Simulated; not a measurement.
# Y3SiC: properties of a relaxed candidate, part 2 of 3

Aim: for this structure of Y3SiC, see whether it has a gap, which orbitals make up the states near it and how charge is shared, tighten the relaxation and compute its phonons.

DFT PBE, scalar-relativistic, plane waves, PAW.

## Step 3: Tight relaxation for the response runs, on the response runs' mesh and smearing

Input file input.yaml:

```yaml
crystal:
  lattice:
    - [6.7348948358, 0.0, 0.0]
    - [0.0, 6.7348948358, 0.0]
    - [0.0, 0.0, 4.8709129006]
  atoms:
    - { symbol: "Y", position: [0.8018079006, 0.3018079006, 0.0] }
    - { symbol: "Y", position: [0.6981920994, 0.8018079006, 0.0] }
    - { symbol: "Y", position: [0.5, 0.5, 0.5] }
    - { symbol: "Y", position: [0.1981920994, 0.6981920994, 0.0] }
    - { symbol: "Y", position: [0.3018079006, 0.1981920994, 0.0] }
    - { symbol: "Y", position: [0.0, 0.0, 0.5] }
    - { symbol: Si, position: [0.0, 0.5, 0.5] }
    - { symbol: Si, position: [0.5, 0.0, 0.5] }
    - { symbol: C, position: [0.5, 0.5, 0.0] }
    - { symbol: C, position: [0.0, 0.0, 0.0] }
basis:
  ecutwfc: 420
kpoints:
  mp_grid: { grid: [6, 6, 8] }
hamiltonian:
  xc: pbe
scf:
  occupations: { method: fermi_dirac, width: 0.15 }
output:
  forces: true
  stress: true
  eigenvalues: true
  write_density: true
  write_potential: true
  elf: true
  volumetric_format: npy
relax:
  adjacent_minimum: "off"
  f_tol: 0.001
  max_steps: 60
  cell: { stress_tol: 0.01 }
```

On the command line:

```sh
> dft run input.yaml --threads 1 --pin off --max-ram 2560MiB --backend cpu --events-out ev --progress --plain --runs-dir out
```

Standard output:

```text
Warning: RAYON_NUM_THREADS=1 ignored (pool sized by the plan → 1); use --threads N
band count auto-derived: 53 (N_el = 82.0; filled up to band 41; 51 by the electrons, moments and atoms)
Engine: dft, aarch64-unknown-linux-gnu
Pseudopotentials: kind: paw
Pseudopotential: Y, paw, valence charge 11, recommended cutoff 420 eV (normal), Y.paw
Pseudopotential: Si, paw, valence charge 4, recommended cutoff 420 eV (normal), Si.paw
Pseudopotential: C, paw, valence charge 4, recommended cutoff 420 eV (normal), C.paw
Functional definition: PBE
  parameter kappa = 0.804
  parameter beta = 0.06672455060314922
  exchange = pbe_x(kappa = kappa, mu = beta*pi^2/3)
  correlation = pbe_c(beta = beta)
Crystal: 10 atoms, lattice volume = 220.939 Å³
Basis set: ecut = 420 eV, 4265 PW (Γ), exchange–correlation on 96×96×72 points (8 copies of the dense FFT grid, shifted against one another)
Bands: 53, of which v1, the nominal top of the filled ones, is band 41 counted from 1 (40 counted from 0)
Symmetry: 16 space group operations
Space group: P4/mbm (ITA 127), of the structure as read, at distance tolerance 6.0e-5 Å
k-points: 50 of 288
Non-local potential: Y, projectors of the file, l = 0: 3, l = 1: 2, l = 2: 2, l = 3: 1
Non-local potential: Si, projectors of the file, l = 0: 2, l = 1: 2, l = 2: 2
Non-local potential: C, projectors of the file, l = 0: 2, l = 1: 2, l = 2: 1
PAW form: soft (Blöchl's): semilocal exchange-correlation on the pseudo side does not see the compensation charge
PAW one-centre angular grid: Y, 590 points (default); XC on 64 Gauss nodes
PAW one-centre angular grid: Si, 110 points (default); XC on 64 Gauss nodes
PAW one-centre angular grid: C, 110 points (default); XC on 64 Gauss nodes
Initial density: superposition of atomic densities (neutral atoms: chi_scale 0, normalization atom), corrected by the library's trained network
Initial wavefunctions: pseudopotential atomic-orbital guess
Functional: x = pbe(κ = 0.804, μ = 0.2195149727645171), c = pbe(β = 0.06672455060314922)
SCF iter   1: F=—  HF=-24870.886899 eV  |F-HF|=—  |Δ(HF+E_count)|=         —  Δρ=3.24e-3  dr2=5.81e-2  ethr=1.77e-3  ⟨swp⟩=6.4  Hψ=10547  notcnv=0
preconditioner: auto → Kerker (q_TF=auto, 2.313 Å⁻¹)  [metal: Δε(μ)=0.056 eV  Ē_g=5.055 eV  σ=0.150 eV  W_gap=0.09  n_scr=46 (ndim 8)  ℏωp=14.6 eV  f_vac=0.000  D(μ)=5.53/eV (n_scr^D=38)]
SCF iter   2: F=—  HF=-24870.873408 eV  |F-HF|=—  |Δ(HF+E_count)|=   1.35e-2  Δρ=1.50e-3  dr2=8.61e-3  ethr=7.08e-5  ⟨swp⟩=2.0  Hψ=3825  notcnv=0
SCF iter   3: F=—  HF=-24870.872758 eV  |F-HF|=—  |Δ(HF+E_count)|=   6.50e-4  Δρ=7.66e-4  dr2=2.83e-3  ethr=1.05e-5  ⟨swp⟩=1.0  Hψ=2652  notcnv=0
SCF iter   4: F=—  HF=-24870.872232 eV  |F-HF|=—  |Δ(HF+E_count)|=   5.25e-4  Δρ=1.38e-4  dr2=5.14e-5  ethr=3.45e-6  ⟨swp⟩=2.3  Hψ=3674  notcnv=0
SCF iter   5: F=—  HF=-24870.872260 eV  |F-HF|=—  |Δ(HF+E_count)|=   2.77e-5  Δρ=2.81e-5  dr2=1.85e-6  ethr=6.27e-8  ⟨swp⟩=2.8  Hψ=4843  notcnv=0
SCF iter   6: F=—  HF=-24870.872260 eV  |F-HF|=—  |Δ(HF+E_count)|=   3.97e-7  Δρ=6.37e-6  dr2=1.09e-7  ethr=2.25e-9  ⟨swp⟩=2.0  Hψ=3559  notcnv=0
SCF iter   7: F=-24870.872260 eV  HF=-24870.872260 eV  |F-HF|=2.07e-10  |Δ(HF+E_count)|=   8.38e-9  Δρ=1.45e-6  dr2=5.91e-9  ethr=1.22e-10  ⟨swp⟩=8.8  Hψ=15408  notcnv=0
SCF 1 converged in 7 iterations: F = -24870.872260 eV  dr2 = 5.91e-9
relax step   1: F+E_penalty+E_count = -24870.87226043 eV  Δ(F+E_penalty+E_count) = +0.000e0 eV  max|allowed force component| = 3.114e-2 eV/Å  Δτ_max = 0.0000 Å  P = +0.119 GPa  Ω = 220.939 Å³  (7 SCF iters, dr2 threshold 1.00e-7 eV, accepted)
Crystal: 10 atoms, lattice volume = 221.569 Å³
Basis set: ecut = 420 eV, 4281 PW (Γ), exchange–correlation on 96×96×72 points (8 copies of the dense FFT grid, shifted against one another)
Initial density: handed on by an earlier stage of this run
Initial wavefunctions: those handed on with the density
iter 1 solved again at ethr=1.03e-5 eV; its pass at ethr=3.10e-3 eV (dr2=8.42e-3 eV) is discarded
SCF iter   1: F=—  HF=-24870.875758 eV  |F-HF|=—  |Δ(HF+E_count)|=         —  Δρ=1.31e-3  dr2=8.20e-3  ethr=1.03e-5  ⟨swp⟩=2.0  Hψ=10053  notcnv=0
preconditioner: auto → Kerker (q_TF=auto, 2.312 Å⁻¹)  [metal: Δε(μ)=0.040 eV  Ē_g=5.068 eV  σ=0.150 eV  W_gap=0.07  n_scr=46 (ndim 8)  ℏωp=14.5 eV  f_vac=0.000  D(μ)=5.65/eV (n_scr^D=38)]
SCF iter   2: F=—  HF=-24870.874481 eV  |F-HF|=—  |Δ(HF+E_count)|=   1.28e-3  Δρ=5.50e-4  dr2=1.46e-3  ethr=1.00e-5  ⟨swp⟩=2.0  Hψ=3423  notcnv=0
SCF iter   3: F=—  HF=-24870.874202 eV  |F-HF|=—  |Δ(HF+E_count)|=   2.80e-4  Δρ=1.94e-4  dr2=2.27e-4  ethr=1.78e-6  ⟨swp⟩=2.0  Hψ=3108  notcnv=0
SCF iter   4: F=—  HF=-24870.874148 eV  |F-HF|=—  |Δ(HF+E_count)|=   5.43e-5  Δρ=4.99e-5  dr2=6.85e-6  ethr=2.77e-7  ⟨swp⟩=2.0  Hψ=3430  notcnv=0
SCF iter   5: F=—  HF=-24870.874168 eV  |F-HF|=—  |Δ(HF+E_count)|=   2.03e-5  Δρ=9.07e-6  dr2=2.83e-7  ethr=8.36e-9  ⟨swp⟩=2.0  Hψ=3746  notcnv=0
SCF iter   6: F=-24870.874168 eV  HF=-24870.874168 eV  |F-HF|=4.71e-9  |Δ(HF+E_count)|=   3.68e-9  Δρ=1.88e-6  dr2=1.11e-8  ethr=7.39e-11  ⟨swp⟩=10.2  Hψ=16546  notcnv=0
SCF 2 converged in 6 iterations: F = -24870.874168 eV  dr2 = 1.11e-8
relax step   2: F+E_penalty+E_count = -24870.87416786 eV  Δ(F+E_penalty+E_count) = -1.907e-3 eV  max|allowed force component| = 7.769e-4 eV/Å  Δτ_max = 0.0231 Å  P = -0.113 GPa  Ω = 221.569 Å³  energy of the carried Pulay correction = -1.924e-4 eV  (6 SCF iters, dr2 threshold 6.06e-8 eV, accepted)
Crystal: 10 atoms, lattice volume = 221.082 Å³
iter 1 solved again at ethr=3.83e-7 eV; its pass at ethr=3.10e-3 eV (dr2=3.14e-4 eV) is discarded
SCF iter   1: F=—  HF=-24870.874402 eV  |F-HF|=—  |Δ(HF+E_count)|=         —  Δρ=2.58e-4  dr2=3.08e-4  ethr=3.83e-7  ⟨swp⟩=2.1  Hψ=11143  notcnv=0
preconditioner: auto → Kerker (q_TF=auto, 2.313 Å⁻¹)  [metal: Δε(μ)=0.027 eV  Ē_g=5.078 eV  σ=0.150 eV  W_gap=0.05  n_scr=46 (ndim 8)  ℏωp=14.6 eV  f_vac=0.000  D(μ)=5.65/eV (n_scr^D=38)]
SCF iter   2: F=—  HF=-24870.874349 eV  |F-HF|=—  |Δ(HF+E_count)|=   5.30e-5  Δρ=5.40e-5  dr2=1.56e-5  ethr=3.76e-7  ⟨swp⟩=2.0  Hψ=3426  notcnv=0
SCF iter   3: F=—  HF=-24870.874366 eV  |F-HF|=—  |Δ(HF+E_count)|=   1.76e-5  Δρ=3.37e-5  dr2=5.62e-6  ethr=1.90e-8  ⟨swp⟩=1.2  Hψ=2663  notcnv=0
SCF iter   4: F=—  HF=-24870.874365 eV  |F-HF|=—  |Δ(HF+E_count)|=   1.33e-6  Δρ=6.34e-6  dr2=1.36e-7  ethr=6.86e-9  ⟨swp⟩=2.0  Hψ=3385  notcnv=0
SCF iter   5: F=-24870.874365 eV  HF=-24870.874365 eV  |F-HF|=2.60e-9  |Δ(HF+E_count)|=   6.44e-9  Δρ=1.60e-6  dr2=7.26e-9  ethr=4.13e-11  ⟨swp⟩=8.1  Hψ=15031  notcnv=0
SCF 3 converged in 5 iterations: F = -24870.874365 eV  dr2 = 7.26e-9
relax step   3: F+E_penalty+E_count = -24870.87436506 eV  Δ(F+E_penalty+E_count) = -1.972e-4 eV  max|allowed force component| = 2.634e-3 eV/Å  Δτ_max = 0.0010 Å  P = +0.076 GPa  Ω = 221.082 Å³  energy of the carried Pulay correction = -4.389e-5 eV  (5 SCF iters, dr2 threshold 3.38e-8 eV, accepted)
Crystal: 10 atoms, lattice volume = 221.275 Å³
iter 1 solved again at ethr=4.67e-8 eV; its pass at ethr=3.10e-3 eV (dr2=3.83e-5 eV) is discarded
SCF iter   1: F=—  HF=-24870.874348 eV  |F-HF|=—  |Δ(HF+E_count)|=         —  Δρ=9.89e-5  dr2=3.74e-5  ethr=4.67e-8  ⟨swp⟩=2.9  Hψ=11072  notcnv=0
preconditioner: auto → Kerker (q_TF=auto, 2.312 Å⁻¹)  [metal: Δε(μ)=0.030 eV  Ē_g=5.074 eV  σ=0.150 eV  W_gap=0.05  n_scr=46 (ndim 8)  ℏωp=14.6 eV  f_vac=0.000  D(μ)=5.64/eV (n_scr^D=38)]
SCF iter   2: F=—  HF=-24870.874390 eV  |F-HF|=—  |Δ(HF+E_count)|=   4.14e-5  Δρ=3.98e-5  dr2=5.91e-6  ethr=4.57e-8  ⟨swp⟩=2.0  Hψ=3428  notcnv=0
SCF iter   3: F=—  HF=-24870.874363 eV  |F-HF|=—  |Δ(HF+E_count)|=   2.69e-5  Δρ=1.71e-5  dr2=1.25e-6  ethr=7.21e-9  ⟨swp⟩=1.6  Hψ=2699  notcnv=0
SCF iter   4: F=—  HF=-24870.874363 eV  |F-HF|=—  |Δ(HF+E_count)|=   2.80e-7  Δρ=3.22e-6  dr2=3.75e-8  ethr=1.52e-9  ⟨swp⟩=2.0  Hψ=3421  notcnv=0
SCF iter   5: F=-24870.874363 eV  HF=-24870.874363 eV  |F-HF|=3.24e-10  |Δ(HF+E_count)|=   6.25e-9  Δρ=7.74e-7  dr2=1.81e-9  ethr=2.21e-11  ⟨swp⟩=7.2  Hψ=14094  notcnv=0
SCF 4 converged in 5 iterations: F = -24870.874363 eV  dr2 = 1.81e-9
relax step   4: F+E_penalty+E_count = -24870.87436263 eV  Δ(F+E_penalty+E_count) = +2.435e-6 eV  max|allowed force component| = 1.477e-4 eV/Å  Δτ_max = 0.0016 Å  P = +0.000 GPa  Ω = 221.275 Å³  energy of the carried Pulay correction = -1.027e-4 eV  (5 SCF iters, dr2 threshold 1.81e-8 eV, accepted)
Initial wavefunctions: pseudopotential atomic-orbital guess (no wavefunctions were taken with the density)
iter 1 solved again at ethr=4.49e-8 eV; its pass at ethr=3.10e-3 eV (dr2=3.68e-5 eV) is discarded
SCF iter   1: F=—  HF=-24870.874450 eV  |F-HF|=—  |Δ(HF+E_count)|=         —  Δρ=4.14e-6  dr2=1.09e-8  ethr=4.49e-8  ⟨swp⟩=3.7  Hψ=18481  notcnv=0
preconditioner: auto → Kerker (q_TF=auto, 2.312 Å⁻¹)  [metal: Δε(μ)=0.029 eV  Ē_g=5.075 eV  σ=0.150 eV  W_gap=0.05  n_scr=46 (ndim 8)  ℏωp=14.6 eV  f_vac=0.000  D(μ)=5.64/eV (n_scr^D=38)]
SCF iter   2: F=—  HF=-24870.874468 eV  |F-HF|=—  |Δ(HF+E_count)|=   1.80e-5  Δρ=1.98e-6  dr2=2.56e-9  ethr=1.33e-11  ⟨swp⟩=3.1  Hψ=5541  notcnv=0
SCF iter   3: F=—  HF=-24870.874468 eV  |F-HF|=—  |Δ(HF+E_count)|=   7.60e-9  Δρ=1.04e-6  dr2=8.61e-10  ethr=3.12e-12  ⟨swp⟩=1.7  Hψ=3028  notcnv=0
SCF iter   4: F=—  HF=-24870.874468 eV  |F-HF|=—  |Δ(HF+E_count)|=   2.42e-9  Δρ=1.27e-7  dr2=5.19e-11  ethr=1.05e-12  ⟨swp⟩=2.0  Hψ=3487  notcnv=0
SCF iter   5: F=—  HF=-24870.874468 eV  |F-HF|=—  |Δ(HF+E_count)|=  1.09e-11  Δρ=6.34e-8  dr2=1.16e-11  ethr=1.00e-12  ⟨swp⟩=1.0  Hψ=2650  notcnv=0
SCF iter   6: F=-24870.874468 eV  HF=-24870.874468 eV  |F-HF|=3.64e-12  |Δ(HF+E_count)|=    0.00e0  Δρ=2.14e-8  dr2=1.29e-12  ethr=1.00e-12  ⟨swp⟩=6.3  Hψ=10310  notcnv=0
SCF 5 converged in 6 iterations: F = -24870.874468 eV  dr2 = 1.29e-12
relax step   5: F+E_penalty+E_count = -24870.87446783 eV  Δ(F+E_penalty+E_count) = -1.052e-4 eV  max|allowed force component| = 1.478e-4 eV/Å  Δτ_max = 0.0000 Å  P = +0.001 GPa  Ω = 221.275 Å³  stress off target by 3.15e-3 GPa  SCF on the basis re-selected at this cell (its energy is not comparable with the rows above)  (6 SCF iters)
basis re-selected at this cell: Δ(F+E_penalty+E_count) = -1.052e-4 eV, ΔP = +0.001 GPa vs the last step (what re-selecting the basis moved, of the pressure what is left beyond the Pulay correction that the steps carried, after the strain that the cell walked since its last selection, with what the two solves' SCF thresholds leave and, on support functions, any second-order correction that the steps lacked; it is no measure of the basis error at this ecutwfc). This SCF's stress stands 3.15e-3 GPa from its target on what of the cell is left free (relax.cell.stress_tol is 1.00e-2 GPa) and its largest allowed force component is 1.48e-4 eV/Å (relax.f_tol is 1.00e-3 eV/Å): within both
SCF converged after 6 iterations
Free energy (F): -24870.874468 eV
Harris-Foulkes:  -24870.874468 eV  (|F-HF|=3.64e-12)
Internal energy: -24870.469531 eV  (E = F + TS)
E sigma→0 (E₀):  -24870.671999 eV
Entropy (-TS):   -0.404937 eV (-40.494 meV/atom)
Fermi energy:    10.356170 eV
--- Per-component energies (eV) ---
  E_band       = -584.004110
  E_kinetic    = 2090.234201
  E_local      = -3962.386055  (includes V_loc(G=0)·N_el)
  E_nonlocal   = 402.057628
  E_hartree    = 1316.930477
  E_xc         = -1250.169460
  E_vxc        = -1412.060659  (∫ρ·V_xc dr)
  E_paw        = -18174.452495  (= ΣΔE_a)
  E_vpaw       = -335.710252  (= ΣTr[D̂ρ^β])
  E_aug_tail   = 0.000040  (compensation charges beyond the density's cutoff)
  E_ewald      = -5292.683866
  E_smearing   = -0.404937  (= −TS)
  E_closure    = -0.000000  (closes the sum)
  Σ components = -24870.874468   (vs F -24870.874468, Δ=0.00e0)
--- Forces (eV/Å), atoms counted from 1 ---
  atom   1  Y      0.00014783     0.00014783     0.00000000
  atom   2  Y     -0.00014783     0.00014783     0.00000000
  atom   3  Y      0.00000000     0.00000000     0.00000000
  atom   4  Y     -0.00014783    -0.00014783     0.00000000
  atom   5  Y      0.00014783    -0.00014783     0.00000000
  atom   6  Y     -0.00000000     0.00000000     0.00000000
  atom   7  Si    -0.00000000     0.00000000     0.00000000
  atom   8  Si     0.00000000    -0.00000000     0.00000000
  atom   9  C     -0.00000000     0.00000000     0.00000000
  atom  10  C      0.00000000     0.00000000     0.00000000
  max |Σ_I F_I| component: 1.30e-18 eV/Å
--- Stress (GPa, compression-positive) ---
       -0.000350       0.000000       0.000000
        0.000000      -0.000350       0.000000
        0.000000       0.000000       0.003154
  P = ⅓ Tr σ = 0.0008 GPa (0.008 kbar)
--- Band table (eV; the first three rows and the last of 50) ---
  k-point 0: bands = ["-32.1764", "-32.1643", "-31.9244", "-31.8907", "-31.8907", "-31.8599", "-12.4005", "-12.4005", "-12.3917", "-12.2995", "-12.2889", "-12.2889", "-12.2250", "-12.1286", "-12.0366", "-12.0366", "-12.0259", "-12.0259", "-11.9865", "-11.8600", "-11.8177", "-11.6955", "-11.6955", "-11.6193", "0.2607", "1.5675", "2.6739", "3.4044", "6.7774", "6.7774", "8.2795", "8.2795", "8.3059", "8.6503", "9.1360", "9.1360", "9.1670", "9.3250", "9.4139", "9.7896", "9.7896", "10.1848", "10.4080", "10.4080", "10.5777", "11.6533", "11.6533", "11.8594", "11.9635", "12.2466", "12.6902", "12.6902", "12.7537"]
  k-point 1: bands = ["-32.1748", "-32.1642", "-31.9260", "-31.8907", "-31.8907", "-31.8598", "-12.3886", "-12.3886", "-12.3761", "-12.3480", "-12.3150", "-12.3150", "-12.2988", "-12.0492", "-12.0492", "-12.0047", "-11.9959", "-11.9959", "-11.9889", "-11.8775", "-11.8255", "-11.7000", "-11.7000", "-11.6192", "0.3550", "1.6556", "2.7369", "3.3897", "6.7811", "6.7811", "8.2930", "8.2930", "8.3236", "8.3281", "8.4886", "9.1223", "9.1223", "9.5175", "9.5175", "9.5558", "9.5679", "9.9993", "10.6364", "10.7734", "10.7734", "11.7394", "11.7394", "11.8506", "12.3058", "12.3283", "12.5015", "12.6134", "12.6134"]
  k-point 2: bands = ["-32.1708", "-32.1641", "-31.9301", "-31.8906", "-31.8906", "-31.8597", "-12.4832", "-12.3768", "-12.3768", "-12.3428", "-12.3428", "-12.3302", "-12.2973", "-12.0774", "-12.0774", "-11.9946", "-11.9441", "-11.9441", "-11.9424", "-11.8671", "-11.8302", "-11.7104", "-11.7104", "-11.6188", "0.5997", "1.8899", "2.8980", "3.3532", "6.7722", "6.7722", "7.6121", "7.7359", "8.3637", "8.3637", "8.4377", "8.7295", "9.1062", "9.1062", "9.1974", "9.1974", "9.8616", "10.4414", "10.8038", "11.2616", "11.2616", "11.6768", "11.8250", "11.8250", "12.0860", "12.5613", "12.5614", "12.6125", "12.6125"]
  k-point 49: bands = ["-32.1643", "-32.1643", "-31.8975", "-31.8975", "-31.8909", "-31.8909", "-12.4383", "-12.4383", "-12.4076", "-12.4076", "-12.2701", "-12.2701", "-12.0807", "-12.0807", "-12.0415", "-12.0415", "-11.9466", "-11.9466", "-11.8981", "-11.8981", "-11.8961", "-11.8961", "-11.6956", "-11.6956", "1.6427", "1.6427", "3.4572", "3.4572", "6.5828", "6.5828", "6.5901", "6.5901", "8.2884", "8.2884", "8.5108", "8.5108", "8.5836", "8.5836", "8.7382", "8.7382", "10.4540", "10.4540", "11.7492", "11.7492", "11.7601", "11.7601", "11.9612", "11.9612", "12.0116", "12.0116", "12.3426", "12.3426", "14.1701"]
--- Relaxed structure (4 steps of the walk, 4 accepted, 1 SCFs on fresh bases) ---
  F+E_penalty+E_count = -24870.87446783 eV   max|allowed force component| = 1.478e-4 eV/Å   (the final SCF, on the basis selected at the relaxed cell)
  cell:  # Å, volume = 221.2751 Å³
    - [6.733029735581929, -1.0727964019513739e-34, 0.0]
    - [-1.0727964019513739e-34, 6.733029735581929, 0.0]
    - [0.0, 0.0, 4.88103007269653]
  atoms:
    - { symbol: Y, position: [0.8041637804063904, 0.3041637804063906, 0.0] }
    - { symbol: Y, position: [0.6958362195936094, 0.8041637804063904, 0.0] }
    - { symbol: Y, position: [0.49999999999999994, 0.49999999999999994, 0.4999999999999999] }
    - { symbol: Y, position: [0.19583621959360933, 0.6958362195936094, 0.0] }
    - { symbol: Y, position: [0.3041637804063906, 0.19583621959360933, 0.0] }
    - { symbol: Y, position: [-3.2196558340371627e-21, 1.0141915877216994e-19, 0.4999999999999999] }
    - { symbol: Si, position: [-3.2196558340371556e-21, 0.49999999999999994, 0.4999999999999999] }
    - { symbol: Si, position: [0.49999999999999994, 1.0141915877216989e-19, 0.4999999999999999] }
    - { symbol: C, position: [0.49999999999999994, 0.49999999999999994, 0.0] }
    - { symbol: C, position: [-3.2196558340371465e-21, 1.0141915877216995e-19, 0.0] }
```

Run time: 6.9 min. Hardware: 1 thread of Arm Neoverse N1, shared host; peak memory 0.73 GiB.

The steps of the relaxation:

```csv
step,E - E(step 1) (eV/cell),largest force component (eV/Å),pressure (GPa),volume (Å³)
1,0.0000,0.0311,0.12,220.94
2,-0.0019,0.0008,-0.11,221.57
3,-0.0021,0.0026,0.08,221.08
4,-0.0021,0.0001,0.00,221.28
5,-0.0022,0.0001,0.00,221.28
```

Step 1 is the start. Step 5 repeats the geometry before it on a plane-wave basis chosen anew for that cell, so its energy need not be comparable with the rows above.

|  | before | after | change |
| --- | --- | --- | --- |
| a (Å) | 6.735 | 6.733 | 0.0 % |
| b (Å) | 6.735 | 6.733 | 0.0 % |
| c (Å) | 4.871 | 4.881 | +0.2 % |
| volume (Å³/atom) | 22.09 | 22.13 | +0.2 % |
| shortest distance (Å) | 2.432 | 2.436 | +0.2 % |
| space group (0.01 Å) | P4/mbm | P4/mbm | same |

Forces and stress were held to the start's 16 operations: a distortion of lower symmetry was not tested.

Density in a lattice plane of the grid's cell (edges 6.73 and 4.88 Å, at 0.000 of the third edge), which holds Y and Si and C.

Ten even steps from ' ' (0.05 e/Å³) to '@' (3.60 e/Å³):
```
==--::..                                  ..::--
::::..                                      ..::
..                                              
....                                          ..
++==::                                      ::==
@@@@**::                                  ::**@@
%%@@##--                                  --##@@
@@@@**::                                  ::**@@
++==::                                      ::==
....                                          ..
..                                              
::::..                                      ..::
==--::..                                  ..::--
====--..                                  ..--==
```
Columns run along the first of these edges and rows up along the second, over one cell in 24 and 14 even steps from the bottom left corner. Atoms in the plane (fractional): Y at (1.00, 0.50), Si at (0.50, 0.50), C at (1.00, 0.00).

ELF in the same plane.

Ten even steps from ' ' (0.01) to '@' (0.84):
```
==##@@@@**::..    ....--==--....    ..::**@@@@##
@@@@@@%%**--......::==++**++==::......--**%%@@@@
++++++++==--::::--++##%%%%%%##++--::::--==++++++
--::......::--++##%%@@@@@@@@@@%%##++--::......::
@@@@##--....==##%%@@@@%%##%%@@@@%%##==....--##@@
%%@@@@##::..==##@@@@**======**@@@@##==..::##@@@@
==##@@%%--..==%%@@%%++==**==++%%@@%%==..--%%@@##
%%@@@@##::..==##@@@@**======**@@@@##==..::##@@@@
@@@@##--....==##%%@@@@%%##%%@@@@%%##==....--##@@
--::......::--++##%%@@@@@@@@@@%%##++--::......::
++++++++==--::::--++##%%%%%%##++--::::--==++++++
@@@@@@%%**--......::==++**++==::......--**%%@@@@
==##@@@@**::..    ....--==--....    ..::**@@@@##
  --%%@@**::..      ..::--::..      ..::**@@%%--
```
Columns run along the first of these edges and rows up along the second, over one cell in 24 and 14 even steps from the bottom left corner. Atoms in the plane (fractional): Y at (1.00, 0.50), Si at (0.50, 0.50), C at (1.00, 0.00).

Both are smooth fields of the valence electrons: close to the nuclei they are not physical.

Maxima of ELF outside the ion cores: 0.84 beside Si, off the lines to its neighbours, 1.1 Å from Si; 0.82 in the shell around C, 0.7 Å from C.

(Part 2 of 3 ends here.)
